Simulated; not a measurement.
# ZnCdS2: the cost of one run

Program: an electronic-structure code. Level of theory: DFT PBE, scalar-relativistic, plane waves, PAW. These are calculated values, not measurements.

1 further run of the same task is left out (it didn't finish).

## (1) The system as given

The structure is hexagonal, space group P6/mmm (No. 191). The conventional cell has a = 4.529 Å, b = 4.529 Å, c = 5.682 Å, α = 90.00°, β = 90.00°, γ = 120.00°. Around Zn (site symmetry 6/mmm) lie 6 S at 2.61 Å and 2 Cd at 2.84 Å. Cd (site symmetry 6/mmm) is surrounded by 2 Zn at 2.84 Å. S (site symmetry -6m2) is surrounded by 3 Zn at 2.61 Å and 3 S at 2.61 Å.

As a file:

```xyz
4
Lattice="4.5287 0.0000 0.0000 -2.2643 3.9219 0.0000 0.0000 0.0000 5.6821" Properties=species:S:1:pos:R:3 pbc="T T T"
Zn    0.0000    0.0000    2.8411
Cd    0.0000    0.0000    0.0000
S     0.0000    2.6146    2.8411
S     2.2643    1.3073    2.8411
```

The cell was relaxed beforehand at this level, from a generated guess; it needn't be the stable form of this composition. At a tolerance of 0.05 Å it has space group P6/mmm (No. 191); it has 25.23 Å³/atom, an uncorrected energy of +0.39 eV/atom over the elements.

## (2) Static run: bands, density of states and charges

The input, input.yaml:

```yaml
crystal:
  lattice:
    - [4.5286692655, 0.0, 0.0]
    - [-2.2643346328, 3.9219426293, 0.0]
    - [0.0, 0.0, 5.6821398972]
  atoms:
    - { symbol: Zn, position: [0.0, 0.0, 0.5] }
    - { symbol: Cd, position: [0.0, 0.0, 0.0] }
    - { symbol: S, position: [0.3333333333, 0.6666666667, 0.5] }
    - { symbol: S, position: [0.6666666667, 0.3333333333, 0.5] }
basis:
  ecutwfc: 420
kpoints:
  mp_grid: { grid: [12, 12, 8] }
  band_path:
    path:
      - [[0.0, 0.0, 0.0], [0.5, 0.0, 0.0], [0.33333333, 0.33333333, 0.0], [0.0, 0.0, 0.0], [0.0, 0.0, 0.5], [0.5, 0.0, 0.5], [0.33333333, 0.33333333, 0.5], [0.0, 0.0, 0.5]]
      - [[0.5, 0.0, 0.5], [0.5, 0.0, 0.0]]
      - [[0.33333333, 0.33333333, 0.5], [0.33333333, 0.33333333, 0.0]]
    npoints: 14
hamiltonian:
  xc: pbe
scf:
  occupations: { method: gaussian, width: 0.1 }
  n_extra_bands: 10
output:
  forces: true
  stress: true
  eigenvalues: true
  populations: true
  dos: { projected: true, de: 0.02, nscf_kmesh: { grid: [15, 15, 10] } }
  bader: true
  write_density: true
  write_potential: true
  elf: true
  volumetric_format: npy
```

On the command line:

```
dft run input.yaml --threads 1 --pin off --max-ram 2560MiB --backend cpu --events-out ev --progress --plain --runs-dir out
```

Q: Estimate wall time and peak memory on 1 thread of Intel Xeon Platinum 8488C (Sapphire Rapids), shared host.

About 43 s, with a peak of 0.67 GiB.
